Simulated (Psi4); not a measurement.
# GeH4S (Ge(SH)H3) at PBE/def2-SVPD

What is the vertical electron affinity of GeH4S (Ge(SH)H3) at PBE/def2-SVPD? The job is set up through a Python script.

The calculation is run with Psi4 1.11.

4 further runs of the same task are left out: 3 that didn't finish, 1 set aside as unsound or not needed.

### Step 1. The molecule

GeH4S: 6 atoms, total charge 0, spin state singlet. SMILES: `[H][Ge]([H])([H])[SH]`. Geometry: a GFN2-xTB relaxation, a rough one for these elements and not checked as a minimum.

Bond lengths: Ge1–S2 2.194 Å, S2–H3 1.327 Å, Ge1–H4 1.492 Å, Ge1–H5 1.501 Å, Ge1–H6 1.501 Å. Angles: Ge1–S2–H3 94.3°, S2–Ge1–H4 107.2°, S2–Ge1–H5 110.9°, S2–Ge1–H6 110.5°, H4–Ge1–H5 109.9°, H4–Ge1–H6 109.6°, H5–Ge1–H6 108.7°.

### Step 2. Energy and gradient at PBE/def2-SVPD

File geh4s.xyz:

```xyz
6
GeH4S
Ge     0.201110    -0.010780    -0.503070
S      0.260440     0.021500     1.690160
H     -1.059390     0.053950     1.826060
H      1.614000    -0.023310    -0.982370
H     -0.508420     1.199120    -1.038330
H     -0.507750    -1.240490    -0.992450
```

File geh4s.py:

```python
import psi4

psi4.set_memory('1600 MB')
psi4.set_num_threads(1)
psi4.set_output_file('output.dat', False)

with open('geh4s.xyz') as f:
    atoms = ''.join(f.readlines()[2:])
geom = psi4.geometry('0 1\n' + atoms + 'symmetry c1')

psi4.set_options({
    'basis': 'def2-SVPD',
    'reference': 'rks',
    'puream': True,
    'e_convergence': 1e-09,
    'd_convergence': 1e-08,
    'scf_type': 'pk',
    'dft_radial_points': 99,
    'dft_spherical_points': 590,
})

e_tot, wfn = psi4.gradient("pbe", molecule=geom, return_wfn=True)
print('gradient / Eh bohr^-1')
print(e_tot.np.round(6))
print(f'energy = {wfn.energy():.10f} Eh')
```

Launch:

```console
$ python geh4s.py
```

output.dat:

```text
[...]
  Running in c1 symmetry.
[...]
  Nuclear repulsion =  179.626303446246226
[...]
  Multiplicity = 1
[...]
  Nalpha       = 26
  Nbeta        = 26
[...]
    Number of basis functions: 97
[...]
   @RKS iter   1: -2475.11973183312057   -1.38720e+00   2.64220e-02 DIIS/ADIIS
[...]
   @RKS iter  13: -2476.72704992789659   -1.81899e-12   1.39910e-09 DIIS
[...]
    Orbital Energies [Eh]
    ---------------------
    Doubly Occupied:
       1A   -397.035264     2A    -88.042182     3A    -49.167517
       4A    -43.794961     5A    -43.794093     6A    -43.793924
       7A     -7.683330     8A     -5.987155     9A     -5.710912
      10A     -5.707979    11A     -5.700954    12A     -4.206770
      13A     -4.203466    14A     -4.202995    15A     -1.112547
      16A     -1.111185    17A     -1.110561    18A     -1.107549
      19A     -1.107521    20A     -0.674468    21A     -0.511488
      22A     -0.379798    23A     -0.324576    24A     -0.318923
      25A     -0.295829    26A     -0.226560
[...]
  @RKS Final Energy: -2476.72704992789659
   => Energetics <=
    Nuclear Repulsion Energy =            179.6263034462462258
    One-Electron Energy =               -3803.9693501025635669
    Two-Electron Energy =                1253.3039079606987798
    DFT Exchange-Correlation Energy =    -105.6879112322782959
    Empirical Dispersion Energy =           0.0000000000000000
    VV10 Nonlocal Energy =                  0.0000000000000000
    Total Energy =                      -2476.7270499278965872
[...]
 Multipole Moments:
 ------------------------------------------------------------------------------------
     Multipole            Electronic (a.u.)      Nuclear  (a.u.)        Total (a.u.)
 ------------------------------------------------------------------------------------
 L = 1.  Multiply by 2.5417464519 to convert [e a0] to [Debye]
 Dipole X            :          0.8771433           -1.1536466           -0.2765032
 Dipole Y            :         -0.0818236            0.0854362            0.0036126
 Dipole Z            :         -4.8210936            4.4447743           -0.3763193
 Magnitude           :                                                    0.4669939
[...]
  -Total Gradient:
     Atom            X                  Y                   Z
    ------   -----------------  -----------------  -----------------
       1        0.004089014754     0.000395486572     0.003784187056
       2       -0.019876015652    -0.000057706605    -0.015216644541
       3        0.018639656741    -0.000417834444    -0.002443591217
       4       -0.018405098005    -0.000001537761     0.003931482389
       5        0.007706800628    -0.014048310622     0.005096119756
       6        0.007845273447     0.014129548989     0.004847827736
[...]
```

Standard output:

```text
gradient / Eh bohr^-1
[[ 4.0890e-03  3.9500e-04  3.7840e-03]
 [-1.9876e-02 -5.8000e-05 -1.5217e-02]
 [ 1.8640e-02 -4.1800e-04 -2.4440e-03]
 [-1.8405e-02 -2.0000e-06  3.9310e-03]
 [ 7.7070e-03 -1.4048e-02  5.0960e-03]
 [ 7.8450e-03  1.4130e-02  4.8480e-03]]
energy = -2476.7270499279 Eh
```

It took 21 s on 1 thread of Intel Xeon 6975P-C (Granite Rapids), shared host; peak memory 0.82 GiB.

### Step 3. The doublet anion: a single-point energy at UPBE/def2-SVPD

File run.py:

```python
import psi4

psi4.set_memory('1600 MB')
psi4.set_num_threads(1)
psi4.core.set_output_file('geh4s.out', False)

molecule = psi4.geometry("""
-1 2
Ge     0.38004282    -0.02037125    -0.95066452
S      0.49216027     0.04062911     3.19393951
H     -2.00195696     0.10195072     3.45075329
H      3.05001797    -0.04404952    -1.85641025
H     -0.96077456     2.26600839    -1.96215933
H     -0.95950844    -2.34418636    -1.87545869
units au
symmetry c1
no_reorient
no_com
""")

psi4.set_options({
    'basis': 'def2-SVPD',
    'reference': 'uks',
    'puream': True,
    'e_convergence': 1e-09,
    'd_convergence': 1e-08,
    'scf_type': 'pk',
    'dft_radial_points': 99,
    'dft_spherical_points': 590,
    'maxiter': 200,
})

e_tot, wfn = psi4.energy('pbe', molecule=molecule, return_wfn=True)
psi4.oeprop(wfn, 'QUADRUPOLE', 'MULLIKEN_CHARGES', 'DIPOLE')
print(f'total energy {e_tot:.8f} hartree = {e_tot * 27.211386:.5f} eV')
for k, v in sorted(psi4.core.scalar_variables().items()):
    print(f'{k:45s} {v:18.10f}')
```

Launch:

```console
$ python run.py
```

geh4s.out:

```text
[...]
  Running in c1 symmetry.
[...]
  Nuclear repulsion =  179.626303445736170
[...]
  Multiplicity = 2
[...]
  Nalpha       = 27
  Nbeta        = 26
[...]
    Number of basis functions: 97
[...]
   @UKS iter   1: -2474.78706362118101   -1.05453e+00   2.71685e-02 DIIS/ADIIS
[...]
   @UKS iter  17: -2476.69208527820410   -9.09495e-13   9.81056e-09 DIIS
[...]
   @S^2 Observed:                7.506172817E-01
[...]
    Orbital Energies [Eh]
    ---------------------
    Alpha Occupied:
       1A   -396.846447     2A    -87.866932     3A    -48.979601
       4A    -43.607050     5A    -43.606087     6A    -43.605961
       7A     -7.508459     8A     -5.799483     9A     -5.536026
      10A     -5.532675    11A     -5.526812    12A     -4.019141
      13A     -4.015902    14A     -4.015513    15A     -0.925482
      16A     -0.924212    17A     -0.923709    18A     -0.920708
      19A     -0.920630    20A     -0.503405    21A     -0.335989
      22A     -0.211936    23A     -0.152971    24A     -0.146918
      25A     -0.125820    26A     -0.061457    27A      0.101063
    Alpha Virtual:
[...]
  @UKS Final Energy: -2476.69208527820410
   => Energetics <=
    Nuclear Repulsion Energy =            179.6263034457361698
    One-Electron Energy =               -3813.3198902701083171
    Two-Electron Energy =                1262.8447473219669064
    DFT Exchange-Correlation Energy =    -105.8432457757988061
    Empirical Dispersion Energy =           0.0000000000000000
    VV10 Nonlocal Energy =                  0.0000000000000000
    Total Energy =                      -2476.6920852782041038
[...]
 Multipole Moments:
 ------------------------------------------------------------------------------------
     Multipole            Electronic (a.u.)      Nuclear  (a.u.)        Total (a.u.)
 ------------------------------------------------------------------------------------
 L = 1.  Multiply by 2.5417464519 to convert [e a0] to [Debye]
 Dipole X            :        -19.6701510           19.1637126           -0.5064385
 Dipole Y            :          0.0372377           -0.0220910            0.0151467
 Dipole Z            :        -18.3082715           18.4384925            0.1302211
 Magnitude           :                                                    0.5231318
 L = 2.  Multiply by 1.3450342976 to convert [e a0^2] to [Debye ang]
 Quadrupole XX       :        -55.1405563           23.6515746          -31.4889817
 Quadrupole XY       :          0.1493265           -0.1941152           -0.0447886
[...]
  Mulliken Charges: (a.u.)
   Center  Symbol    Alpha    Beta     Spin     Total
       1    GE    16.51418 16.16847  0.34571 -0.68265
       2     S     8.76137  8.24539  0.51598 -1.00676
       3     H     0.33090  0.40797 -0.07707  0.26114
       4     H     0.45210  0.39700  0.05510  0.15090
       5     H     0.47040  0.39051  0.07989  0.13909
       6     H     0.47105  0.39067  0.08039  0.13828
   Total alpha = 27.00000, Total beta = 26.00000, Total charge = -1.00000
```

Standard output:

```text
total energy -2476.69208528 hartree = -67394.22434 eV
CURRENT ENERGY                                  -2476.6920852782
CURRENT REFERENCE ENERGY                        -2476.6920852782
DD SOLVATION ENERGY                                 0.0000000000
DFT FUNCTIONAL TOTAL ENERGY                     -2476.6920852782
DFT TOTAL ENERGY                                -2476.6920852782
DFT VV10 ENERGY                                     0.0000000000
DFT XC ENERGY                                    -105.8432457758
GRID ELECTRONS ALPHA                               26.9999992620
GRID ELECTRONS BETA                                25.9999994515
GRID ELECTRONS TOTAL                               52.9999987135
NUCLEAR REPULSION ENERGY                          179.6263034457
ONE-ELECTRON ENERGY                             -3813.3198902701
PCM POLARIZATION ENERGY                             0.0000000000
PE ENERGY                                           0.0000000000
SCF ITERATION ENERGY                            -2476.6920852782
SCF ITERATIONS                                     17.0000000000
SCF TOTAL ENERGY                                -2476.6920852782
TWO-ELECTRON ENERGY                              1262.8447473220
XC GRID RADIAL POINTS                              99.0000000000
XC GRID SPHERICAL POINTS                          590.0000000000
XC GRID TOTAL POINTS                           336125.0000000000
```

It took 25 s on 1 thread of Intel Xeon 6975P-C (Granite Rapids), shared host; peak memory 0.82 GiB.

### Step 4. Results

Level: PBE/def2-SVPD.

| quantity | value |
| --- | --- |
| singlet GeH4S: total energy | -2476.72705 Eh |
| singlet GeH4S: dipole moment | 1.19 D |
| singlet GeH4S: HOMO energy | -6.17 eV |
| singlet GeH4S: LUMO energy | -1.01 eV |
| singlet GeH4S: HOMO–LUMO gap | 5.16 eV |
| singlet GeH4S: largest force on an atom | 1.287 eV/Å |
| doublet anion: total energy | -2476.69209 Eh |
| doublet anion: HOMO energy (highest over α and β) | 2.75 eV |
| doublet anion: LUMO energy (lowest over α and β) | 3.00 eV |
| doublet anion: ⟨S²⟩ | 0.751 |
| vertical electron affinity (to the doublet anion) | -0.951 eV |

**Reading.** The anion lies 0.95 eV (91.8 kJ/mol) above the neutral: the electron isn't bound at this level, and such a value depends on the basis. The largest force (singlet GeH4S) is 1.29 eV/Å: the shape isn't a stationary point for this species at this level. Mulliken charges (doublet anion) run from -1.01 on S2 to +0.26 on H3; in a basis this large or diffuse they mean little. The HOMO (doublet anion) lies at positive energy, 2.75 eV, as semi-local functionals often give for anions; only total energies tell whether the electron is bound.
